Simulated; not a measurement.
# C2H12Si3: a torsion, relaxed point by point, part 2 of 3

The task, for C2H12Si3: a torsion, relaxed point by point.

Gaussian bases. Earlier steps stand in the parts before.

## (9) Turn 100°, PBE0-D4/def2-TZVP

File input.yaml:

```yaml
crystal:
  periodic: [false, false, false]
  atoms:
    - { symbol: Si, position_ang: [2.61043088, -0.53107951, -0.33370744] }
    - { symbol: C, position_ang: [1.48916663, -0.67146947, 1.16030258] }
    - { symbol: Si, position_ang: [-0.13197253, 0.24832317, 0.97118342] }
    - { symbol: C, position_ang: [-1.03184878, -0.23965632, -0.59663124] }
    - { symbol: Si, position_ang: [-2.67670849, 0.61765814, -0.8438986] }
    - { symbol: H, position_ang: [2.26050489, -1.57044607, -1.33902003] }
    - { symbol: H, position_ang: [4.0390925, -0.71519349, 0.03860154] }
    - { symbol: H, position_ang: [2.46835941, 0.80530777, -0.97556148] }
    - { symbol: H, position_ang: [2.00775161, -0.26591657, 2.03560808] }
    - { symbol: H, position_ang: [1.29630735, -1.72936979, 1.36444739] }
    - { symbol: H, position_ang: [0.15188571, 1.70994376, 0.9380512] }
    - { symbol: H, position_ang: [-1.01379924, -0.01995148, 2.14248586] }
    - { symbol: H, position_ang: [-1.19868365, -1.32267926, -0.58988356] }
    - { symbol: H, position_ang: [-0.39321421, -0.01967386, -1.45978515] }
    - { symbol: H, position_ang: [-3.32117083, 0.18542192, -2.11375105] }
    - { symbol: H, position_ang: [-3.5981472, 0.29980238, 0.27982379] }
    - { symbol: H, position_ang: [-2.48713826, 2.09216194, -0.89300279] }
basis:
  gaussian: { orbitals: def2-TZVP }
hamiltonian:
  xc: pbe0
  dispersion: d4
output:
  forces: true
```

Run with:

```bash
$ dft run input.yaml --threads 8 --pin off --max-ram 22528MiB --backend cpu --events-out ev --progress --plain --runs-dir out
```

Log, shortened:

```text
Warning: RAYON_NUM_THREADS=8 ignored (pool sized by the plan → 8); use --threads N
[...]
Functional definition: PBE0
[...]
1692 factors; their error is unknown
[...]
mean field -25891.65317569 eV, -951.5007042138 hartree, gradient 1.2e-5 eV, S^2 0.000000; 0 other end points of the search recorded, 0 dependent functions left out
[...]
reference -25891.65321963 eV, -951.5007058285 hartree; 33, 33 occupied and 212, 212 virtual orbitals, 1692 factors
[...]
Atom 12 at    -1.198684    -1.322679    -0.589884 Å, force     0.000798    -0.000114     0.000184 eV/Å
Atom 13 at    -0.393214    -0.019674    -1.459785 Å, force    -0.001112    -0.000173    -0.000667 eV/Å
Atom 14 at    -3.321171     0.185422    -2.113751 Å, force     0.000145     0.000404    -0.000237 eV/Å
Atom 15 at    -3.598147     0.299802     0.279824 Å, force    -0.000104    -0.000340    -0.000194 eV/Å
Atom 16 at    -2.487138     2.092162    -0.893003 Å, force    -0.000024     0.000043     0.000392 eV/Å
Dipole moment:     0.109305    -0.200707     0.063094 e Å
```

Wall time 3.1 s (8 threads of Arm Neoverse V1, shared host); peak memory 0.83 GiB.

## (10) Turn 0°, wB97M-V/def2-TZVPP

File input.yaml:

```yaml
crystal:
  periodic: [false, false, false]
  atoms:
    - { symbol: Si, position_ang: [2.66662112, -0.53023765, -0.31085224] }
    - { symbol: C, position_ang: [1.48046477, -0.6791321, 1.12764751] }
    - { symbol: Si, position_ang: [-0.12343904, 0.26986713, 0.92930045] }
    - { symbol: C, position_ang: [-1.06443612, -0.24935848, -0.603201] }
    - { symbol: Si, position_ang: [-2.71435615, 0.60616148, -0.82161408] }
    - { symbol: H, position_ang: [3.96134777, -1.20176606, -0.01673914] }
    - { symbol: H, position_ang: [2.93693818, 0.90178384, -0.61196779] }
    - { symbol: H, position_ang: [2.08696549, -1.15737294, -1.52965016] }
    - { symbol: H, position_ang: [1.98193088, -0.31887901, 2.03286645] }
    - { symbol: H, position_ang: [1.25278101, -1.73829897, 1.29040323] }
    - { symbol: H, position_ang: [0.1823947, 1.72530509, 0.84542437] }
    - { symbol: H, position_ang: [-0.98526373, 0.05454688, 2.12610726] }
    - { symbol: H, position_ang: [-1.23340738, -1.33156785, -0.56837893] }
    - { symbol: H, position_ang: [-0.44841472, -0.05183243, -1.48731168] }
    - { symbol: H, position_ang: [-3.3857422, 0.16413615, -2.07404254] }
    - { symbol: H, position_ang: [-3.61127337, 0.29703621, 0.32410902] }
    - { symbol: H, position_ang: [-2.5269312, 2.0804287, -0.88634074] }
basis:
  gaussian: { orbitals: def2-TZVPP }
hamiltonian:
  xc: { name: wB97M-V }
```

Run with:

```bash
$ dft run input.yaml --threads 8 --pin off --max-ram 22528MiB --backend cpu --events-out ev --progress --plain --runs-dir out
```

Log, shortened:

```text
Warning: RAYON_NUM_THREADS=8 ignored (pool sized by the plan → 8); use --threads N
[...]
Functional definition: wB97M-V
[...]
  gx(w, u) = 1 - cx + cx01*u + cx10*w
  gss(w, u) = css00 + css04*u^4 + css10*w + css20*w^2 + css43*w^4*u^3
  gos(w, u) = cos00 + cos10*w + (cos20 + cos21*u)*w^2 + (cos60 + cos61*u)*w^6
[...]
      + integral(e_c_pw_mod_opposite_spin*gos(b97_w_opposite, b97_u_opposite)) + vv10(b, c)
1941 factors; their error is unknown
486 factors; integrals over basis functions are off by at most 1.2e-5 eV
[...]
mean field -25901.02176457 eV, -951.8449935048 hartree, gradient 5.4e-5 eV, S^2 0.000000; 0 other end points of the search recorded, 0 dependent functions left out
reference -25901.02183628 eV, -951.8449961401 hartree; 33, 33 occupied and 323, 323 virtual orbitals, 1941 factors
Total energy: -25901.02183628 eV, -951.8449961401 hartree
```

It took 9.3 s on 8 threads of Arm Neoverse V1, shared host; peak memory 1.4 GiB.

## (11) Turn 20°, wB97M-V/def2-TZVPP

File input.yaml:

```yaml
crystal:
  periodic: [false, false, false]
  atoms:
    - { symbol: Si, position_ang: [2.72414526, -0.41768581, -0.27603503] }
    - { symbol: C, position_ang: [1.46815901, -0.74440765, 1.07212869] }
    - { symbol: Si, position_ang: [-0.120771, 0.23646801, 0.90624907] }
    - { symbol: C, position_ang: [-1.14442491, -0.35105078, -0.54579974] }
    - { symbol: Si, position_ang: [-2.71295909, 0.62822769, -0.83231058] }
    - { symbol: H, position_ang: [3.7911179, -1.45477036, -0.28863811] }
    - { symbol: H, position_ang: [3.35132749, 0.91575103, -0.07905428] }
    - { symbol: H, position_ang: [2.07227127, -0.42772951, -1.61511299] }
    - { symbol: H, position_ang: [1.93039651, -0.51917501, 2.03911977] }
    - { symbol: H, position_ang: [1.21707826, -1.81073982, 1.07962795] }
    - { symbol: H, position_ang: [0.20837362, 1.67926707, 0.72670128] }
    - { symbol: H, position_ang: [-0.92868649, 0.10956256, 2.15189638] }
    - { symbol: H, position_ang: [-1.41129051, -1.40198672, -0.38737805] }
    - { symbol: H, position_ang: [-0.53511127, -0.30765869, -1.4549976] }
    - { symbol: H, position_ang: [-3.48779969, 0.07566359, -1.97649763] }
    - { symbol: H, position_ang: [-3.57684297, 0.58891315, 0.3782909] }
    - { symbol: H, position_ang: [-2.38616432, 2.04838199, -1.12961106] }
basis:
  gaussian: { orbitals: def2-TZVPP }
hamiltonian:
  xc: { name: wB97M-V }
```

Run with:

```bash
$ dft run input.yaml --threads 8 --pin off --max-ram 22528MiB --backend cpu --events-out ev --progress --plain --runs-dir out
```

Log, shortened:

```text
Warning: RAYON_NUM_THREADS=8 ignored (pool sized by the plan → 8); use --threads N
[...]
Functional definition: wB97M-V
[...]
  gx(w, u) = 1 - cx + cx01*u + cx10*w
  gss(w, u) = css00 + css04*u^4 + css10*w + css20*w^2 + css43*w^4*u^3
  gos(w, u) = cos00 + cos10*w + (cos20 + cos21*u)*w^2 + (cos60 + cos61*u)*w^6
[...]
      + integral(e_c_pw_mod_opposite_spin*gos(b97_w_opposite, b97_u_opposite)) + vv10(b, c)
1941 factors; their error is unknown
486 factors; integrals over basis functions are off by at most 1.2e-5 eV
[...]
mean field -25901.01619653 eV, -951.8447888831 hartree, gradient 5.3e-5 eV, S^2 0.000000; 0 other end points of the search recorded, 0 dependent functions left out
reference -25901.01626834 eV, -951.8447915221 hartree; 33, 33 occupied and 323, 323 virtual orbitals, 1941 factors
Total energy: -25901.01626834 eV, -951.8447915221 hartree
```

Run time: 9.3 s. Hardware: 8 threads of Arm Neoverse V1, shared host; peak memory 1.4 GiB.

## (12) Turn 40°, wB97M-V/def2-TZVPP

File input.yaml:

```yaml
crystal:
  periodic: [false, false, false]
  atoms:
    - { symbol: Si, position_ang: [2.71240362, -0.41272671, -0.27907077] }
    - { symbol: C, position_ang: [1.46709805, -0.74948396, 1.08187331] }
    - { symbol: Si, position_ang: [-0.11901402, 0.23472443, 0.9142133] }
    - { symbol: C, position_ang: [-1.13805846, -0.35372085, -0.54053461] }
    - { symbol: Si, position_ang: [-2.70288037, 0.62864988, -0.83657782] }
    - { symbol: H, position_ang: [3.48438776, -1.63557479, -0.62899218] }
    - { symbol: H, position_ang: [3.65656972, 0.65728185, 0.13662986] }
    - { symbol: H, position_ang: [2.02769229, 0.04340894, -1.52150174] }
    - { symbol: H, position_ang: [1.93227332, -0.53243437, 2.04839258] }
    - { symbol: H, position_ang: [1.20978924, -1.81383714, 1.0841884] }
    - { symbol: H, position_ang: [0.21472647, 1.67659186, 0.73454288] }
    - { symbol: H, position_ang: [-0.93298221, 0.1112742, 2.15646754] }
    - { symbol: H, position_ang: [-1.40822807, -1.40356173, -0.38050748] }
    - { symbol: H, position_ang: [-0.52474485, -0.31228169, -1.44716182] }
    - { symbol: H, position_ang: [-3.47331472, 0.07509484, -1.98326351] }
    - { symbol: H, position_ang: [-3.57286765, 0.59395175, 0.36977372] }
    - { symbol: H, position_ang: [-2.37128144, 2.04730635, -1.13548149] }
basis:
  gaussian: { orbitals: def2-TZVPP }
hamiltonian:
  xc: { name: wB97M-V }
```

Run with:

```bash
$ dft run input.yaml --threads 8 --pin off --max-ram 22528MiB --backend cpu --events-out ev --progress --plain --runs-dir out
```

Log, shortened:

```text
Warning: RAYON_NUM_THREADS=8 ignored (pool sized by the plan → 8); use --threads N
[...]
Functional definition: wB97M-V
[...]
  gx(w, u) = 1 - cx + cx01*u + cx10*w
  gss(w, u) = css00 + css04*u^4 + css10*w + css20*w^2 + css43*w^4*u^3
  gos(w, u) = cos00 + cos10*w + (cos20 + cos21*u)*w^2 + (cos60 + cos61*u)*w^6
[...]
      + integral(e_c_pw_mod_opposite_spin*gos(b97_w_opposite, b97_u_opposite)) + vv10(b, c)
1941 factors; their error is unknown
486 factors; integrals over basis functions are off by at most 1.2e-5 eV
[...]
mean field -25900.99768656 eV, -951.8441086544 hartree, gradient 3.9e-5 eV, S^2 0.000000; 0 other end points of the search recorded, 0 dependent functions left out
reference -25900.99775824 eV, -951.8441112885 hartree; 33, 33 occupied and 323, 323 virtual orbitals, 1941 factors
Total energy: -25900.99775824 eV, -951.8441112885 hartree
```

It took 9.4 s on 8 threads of Arm Neoverse V1, shared host; peak memory 1.4 GiB.

## (13) Turn 60°, wB97M-V/def2-TZVPP

File input.yaml:

```yaml
crystal:
  periodic: [false, false, false]
  atoms:
    - { symbol: Si, position_ang: [2.68183221, -0.43919104, -0.30086786] }
    - { symbol: C, position_ang: [1.47231559, -0.72910147, 1.10712516] }
    - { symbol: Si, position_ang: [-0.12647471, 0.23197655, 0.93784182] }
    - { symbol: C, position_ang: [-1.10950533, -0.32896843, -0.55265267] }
    - { symbol: Si, position_ang: [-2.69009588, 0.62995677, -0.84232649] }
    - { symbol: H, position_ang: [3.09472626, -1.72273124, -0.92941383] }
    - { symbol: H, position_ang: [3.8966812, 0.26795367, 0.18317682] }
    - { symbol: H, position_ang: [2.06835361, 0.399844, -1.36900399] }
    - { symbol: H, position_ang: [1.95323456, -0.45764342, 2.05172272] }
    - { symbol: H, position_ang: [1.23319733, -1.79539971, 1.1676868] }
    - { symbol: H, position_ang: [0.18912571, 1.68254692, 0.80700219] }
    - { symbol: H, position_ang: [-0.9615639, 0.05792219, 2.16012565] }
    - { symbol: H, position_ang: [-1.35962524, -1.38903191, -0.4322531] }
    - { symbol: H, position_ang: [-0.48395366, -0.24377869, -1.4480488] }
    - { symbol: H, position_ang: [-3.42936735, 0.10025194, -2.02035829] }
    - { symbol: H, position_ang: [-3.57883721, 0.53564352, 0.34700721] }
    - { symbol: H, position_ang: [-2.38384867, 2.0646074, -1.08701789] }
basis:
  gaussian: { orbitals: def2-TZVPP }
hamiltonian:
  xc: { name: wB97M-V }
```

Run with:

```bash
$ dft run input.yaml --threads 8 --pin off --max-ram 22528MiB --backend cpu --events-out ev --progress --plain --runs-dir out
```

Log, shortened:

```text
Warning: RAYON_NUM_THREADS=8 ignored (pool sized by the plan → 8); use --threads N
[...]
Functional definition: wB97M-V
[...]
  gx(w, u) = 1 - cx + cx01*u + cx10*w
  gss(w, u) = css00 + css04*u^4 + css10*w + css20*w^2 + css43*w^4*u^3
  gos(w, u) = cos00 + cos10*w + (cos20 + cos21*u)*w^2 + (cos60 + cos61*u)*w^6
[...]
      + integral(e_c_pw_mod_opposite_spin*gos(b97_w_opposite, b97_u_opposite)) + vv10(b, c)
1941 factors; their error is unknown
486 factors; integrals over basis functions are off by at most 1.2e-5 eV
[...]
mean field -25900.98078615 eV, -951.8434875758 hartree, gradient 5.3e-5 eV, S^2 0.000000; 0 other end points of the search recorded, 0 dependent functions left out
reference -25900.98085769 eV, -951.8434902046 hartree; 33, 33 occupied and 323, 323 virtual orbitals, 1941 factors
Total energy: -25900.98085769 eV, -951.8434902046 hartree
```

It took 9.3 s on 8 threads of Arm Neoverse V1, shared host; peak memory 1.4 GiB.

## (14) Turn 80°, wB97M-V/def2-TZVPP

File input.yaml:

```yaml
crystal:
  periodic: [false, false, false]
  atoms:
    - { symbol: Si, position_ang: [2.64058822, -0.49520664, -0.32108012] }
    - { symbol: C, position_ang: [1.47903652, -0.69686435, 1.14033984] }
    - { symbol: Si, position_ang: [-0.12770484, 0.24717011, 0.95465956] }
    - { symbol: C, position_ang: [-1.06267117, -0.27403102, -0.58134143] }
    - { symbol: Si, position_ang: [-2.68686459, 0.618533, -0.8401269] }
    - { symbol: H, position_ang: [2.65471158, -1.72766528, -1.15392561] }
    - { symbol: H, position_ang: [4.03229121, -0.22697988, 0.13011685] }
    - { symbol: H, position_ang: [2.21828759, 0.64101964, -1.18746065] }
    - { symbol: H, position_ang: [1.98085101, -0.34150136, 2.04603065] }
    - { symbol: H, position_ang: [1.26559392, -1.75938327, 1.29031477] }
    - { symbol: H, position_ang: [0.17969548, 1.70246023, 0.87491268] }
    - { symbol: H, position_ang: [-0.99396834, 0.02835345, 2.14784411] }
    - { symbol: H, position_ang: [-1.2595961, -1.35077153, -0.52930189] }
    - { symbol: H, position_ang: [-0.43026324, -0.10409481, -1.4600482] }
    - { symbol: H, position_ang: [-3.36317926, 0.15177396, -2.08089556] }
    - { symbol: H, position_ang: [-3.59916577, 0.37453328, 0.30924342] }
    - { symbol: H, position_ang: [-2.45708098, 2.08361687, -0.9545278] }
basis:
  gaussian: { orbitals: def2-TZVPP }
hamiltonian:
  xc: { name: wB97M-V }
```

Run with:

```bash
$ dft run input.yaml --threads 8 --pin off --max-ram 22528MiB --backend cpu --events-out ev --progress --plain --runs-dir out
```

Log, shortened:

```text
Warning: RAYON_NUM_THREADS=8 ignored (pool sized by the plan → 8); use --threads N
[...]
Functional definition: wB97M-V
[...]
  gx(w, u) = 1 - cx + cx01*u + cx10*w
  gss(w, u) = css00 + css04*u^4 + css10*w + css20*w^2 + css43*w^4*u^3
  gos(w, u) = cos00 + cos10*w + (cos20 + cos21*u)*w^2 + (cos60 + cos61*u)*w^6
[...]
      + integral(e_c_pw_mod_opposite_spin*gos(b97_w_opposite, b97_u_opposite)) + vv10(b, c)
1941 factors; their error is unknown
486 factors; integrals over basis functions are off by at most 1.2e-5 eV
[...]
mean field -25900.98886669 eV, -951.8437845299 hartree, gradient 4.8e-5 eV, S^2 0.000000; 0 other end points of the search recorded, 0 dependent functions left out
reference -25900.98893834 eV, -951.8437871630 hartree; 33, 33 occupied and 323, 323 virtual orbitals, 1941 factors
Total energy: -25900.98893834 eV, -951.8437871630 hartree
```

Run time: 9.3 s. Hardware: 8 threads of Arm Neoverse V1, shared host; peak memory 1.4 GiB.

(Part 2 of 3 ends here.)
